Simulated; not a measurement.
# InH2F (SMILES [H][In]([H])[F]): levels of theory compared

Wanted: a comparison of 6 runs (BHLYP/STO-3G, SVWN5/STO-3G, UB3LYP/STO-3G, revPBE/STO-3G, UMP2/STO-3G, CCSDT/STO-3G) of InH2F. 

Program for the calculation: unnamed code.

58 further runs of the same task are left out: 2 that didn't finish, 56 set aside as unsound or not needed.

## (1) The system as given

The species is InH2F (4 atoms), meant as a singlet with charge 0. As SMILES, `[H][In]([H])[F]`. The H3–In1 distance was set to 2.114 Å, away from the relaxed value.

Bond lengths: In1–F4 1.946 Å, In1–H2 1.693 Å. Angles: H2–In1–F4 114.4°.

## (2) The energy at BHLYP/STO-3G (run 1)

The input, in.yaml:

```yaml
crystal:
  periodic: [false, false, false]
  atoms:
    - {symbol: In, position_ang: [0.309307, -0.230632, 0.004477]}
    - {symbol: H, position_ang: [1.991327, -0.421732, 0.018247]}
    - {symbol: H, position_ang: [-0.891440, 1.509340, -0.018860]}
    - {symbol: F, position_ang: [-0.688813, -1.900872, 0.010127]}
basis:
  gaussian:
    orbitals: STO-3G
hamiltonian:
  xc: {name: BHLYP}
accuracy: high
```

Command:

```console
dft run in.yaml --threads 1 --pin off --max-ram 2610MiB --events-out events.jsonl --progress --plain --runs-dir runs
```

What it wrote:

```text
Warning: RAYON_NUM_THREADS=1 ignored (pool sized by the plan → 1); use --threads N
Functional definition: BHLYP
  name "BHLYP"
  parameter a = 0.5
  exchange = (1 - a)*b88_x + a*exact_x
  correlation = lyp_c
621 factors; integrals over basis functions are off by at most 4.0e-9 eV
mean field evaluation 1: about -157403.3282 eV, gradient 1.8e1 eV
mean field evaluation 2: about -157401.3944 eV, gradient 3.4e1 eV
mean field evaluation 4: about -157405.3544 eV, gradient 5.3e-1 eV
mean field evaluation 8: about -157405.3204 eV, gradient 6.8e-3 eV
mean field evaluation 16: about -157405.3204 eV, gradient 6.9e-7 eV
mean field -157405.32035721 eV, -5784.5388299694 hartree, gradient 9.6e-9 eV, S^2 0.000000; 0 other end points of the search recorded, 0 dependent functions left out
reference -157405.32037458 eV, -5784.5388306078 hartree; 30, 30 occupied and 4, 4 virtual orbitals, 621 factors
Total energy: -157405.32037458 eV, -5784.5388306078 hartree
```

Wall time 1.6 s (1 thread of Arm Neoverse V2, shared host); peak memory 0.11 GiB.

## (3) The energy at SVWN5/STO-3G (run 2)

The input, input.yaml:

```yaml
basis:
  gaussian: {orbitals: STO-3G}
crystal:
  periodic: [false, false, false]
  atoms:
    - {symbol: In, position_ang: [0.309307, -0.230632, 0.004477]}
    - {symbol: H, position_ang: [1.991327, -0.421732, 0.018247]}
    - {symbol: H, position_ang: [-0.891440, 1.509340, -0.018860]}
    - {symbol: F, position_ang: [-0.688813, -1.900872, 0.010127]}
magnetization: {spin_polarized: false}
hamiltonian: {xc: {name: SVWN5}}
accuracy: high
```

Command:

```console
dft run input.yaml --threads 1 --pin off --max-ram 2610MiB --events-out events.jsonl --progress --plain --runs-dir runs
```

What it wrote:

```text
Warning: RAYON_NUM_THREADS=1 ignored (pool sized by the plan → 1); use --threads N
Functional definition: SVWN5
  name "SVWN5"
  exchange = slater_x
  correlation = vwn5_c
621 factors; integrals over basis functions are off by at most 4.0e-9 eV
mean field evaluation 1: about -157226.6937 eV, gradient 2.9e1 eV
mean field evaluation 2: about -157194.4721 eV, gradient 1.0e2 eV
mean field evaluation 4: about -157229.8378 eV, gradient 9.7e0 eV
mean field evaluation 8: about -157230.1489 eV, gradient 2.2e-1 eV
mean field evaluation 16: about -157230.1493 eV, gradient 4.6e-7 eV
mean field -157230.14926961 eV, -5778.1014112351 hartree, gradient 1.3e-8 eV, S^2 0.000000; 0 other end points of the search recorded, 0 dependent functions left out
reference -157230.14927129 eV, -5778.1014112968 hartree; 30, 30 occupied and 4, 4 virtual orbitals, 621 factors
Total energy: -157230.14927129 eV, -5778.1014112968 hartree
```

Wall time 1 s (1 thread of Arm Neoverse V2, shared host); peak memory 0.096 GiB.

Runs 3 to 5 aren't shown in full; the table further down has their settings and results.

## (4) The energy at CCSDT/STO-3G (run 6)

The input, molecule.yaml:

```yaml
crystal:
  periodic: [false, false, false]
  atoms:
    - symbol: In
      position_ang: [0.309307, -0.230632, 0.004477]
    - symbol: H
      position_ang: [1.991327, -0.421732, 0.018247]
    - symbol: H
      position_ang: [-0.891440, 1.509340, -0.018860]
    - symbol: F
      position_ang: [-0.688813, -1.900872, 0.010127]
basis:
  gaussian:
    orbitals: STO-3G
correlation:
  method: ccsdt
  frozen_orbitals: {F: 1, H: 0, In: 18}
accuracy: high
scf:
  omitted_lower_state_checks: [cluster_reference, increment]
```

Command:

```console
dft run molecule.yaml --threads 1 --pin off --max-ram 2610MiB --events-out events.jsonl --progress --plain --runs-dir runs
```

What it wrote (excerpt; [...] marks lines left out):

```text
Warning: RAYON_NUM_THREADS=1 ignored (pool sized by the plan → 1); use --threads N
Functional definition: HF
  name "HF"
[...]
621 factors; integrals over basis functions are off by at most 4.0e-9 eV
[...]
mean field -157336.44844062 eV, -5782.0078337175 hartree, gradient 2.3e-8 eV, S^2 0.000000; 0 other end points of the search recorded, 0 dependent functions left out
19 core orbitals not correlated: weight in the atoms' cores, before any rotation towards them, 1.000 or more for the frozen orbitals, at most 0.000 for the correlated occupied ones
reference -157336.44844062 eV, -5782.0078337175 hartree; 11, 11 occupied and 4, 4 virtual orbitals, 621 factors
second order -1.53868023 eV of doubles, -0.00000000 eV of singles
cycle   1  -1.81952890 eV  change   -2.8e-1 eV  update   1.1e-1
[...]
cycle  30  -2.33973201 eV  change  -1.1e-10 eV  update   2.3e-9
Total energy: -157338.78817263 eV, -5782.0938172830 hartree
Checks for a lower state left out: cluster_reference, increment
```

It took 0.72 s on 1 thread of Arm Neoverse V2, shared host.

## (5) Overview of the runs

```csv
run,level,frozen core orbitals,energy (Eh),wall time
1,BHLYP/STO-3G,–,-5784.538831,1.6 s
2,SVWN5/STO-3G,–,-5778.101411,1 s
3,UB3LYP/STO-3G,–,-5784.384905,2.5 s
4,revPBE/STO-3G,–,-5784.038065,1.4 s
5,UMP2/STO-3G,19,-5782.064379,0.58 s
6,CCSDT/STO-3G,19,-5782.093817,0.72 s
```

## (6) Summary of results

| quantity | value |
| --- | --- |
| run 6: total energy | -5782.09382 Eh |
| run 6: correlation energy (19 core orbitals frozen) | -86.0 mEh |
| run 6: T1 diagnostic | 0.020 |

What this shows: Totals of different functionals can't be ranked against each other. In runs 1, 2, 3, 4, 5, 6 the basis is minimal, so the values are rough. In runs 1, 2, 3, 4, 5, 6 relativity is left out where basis or elements ask for it. All runs together took 7.8 s, the longest 2.5 s.
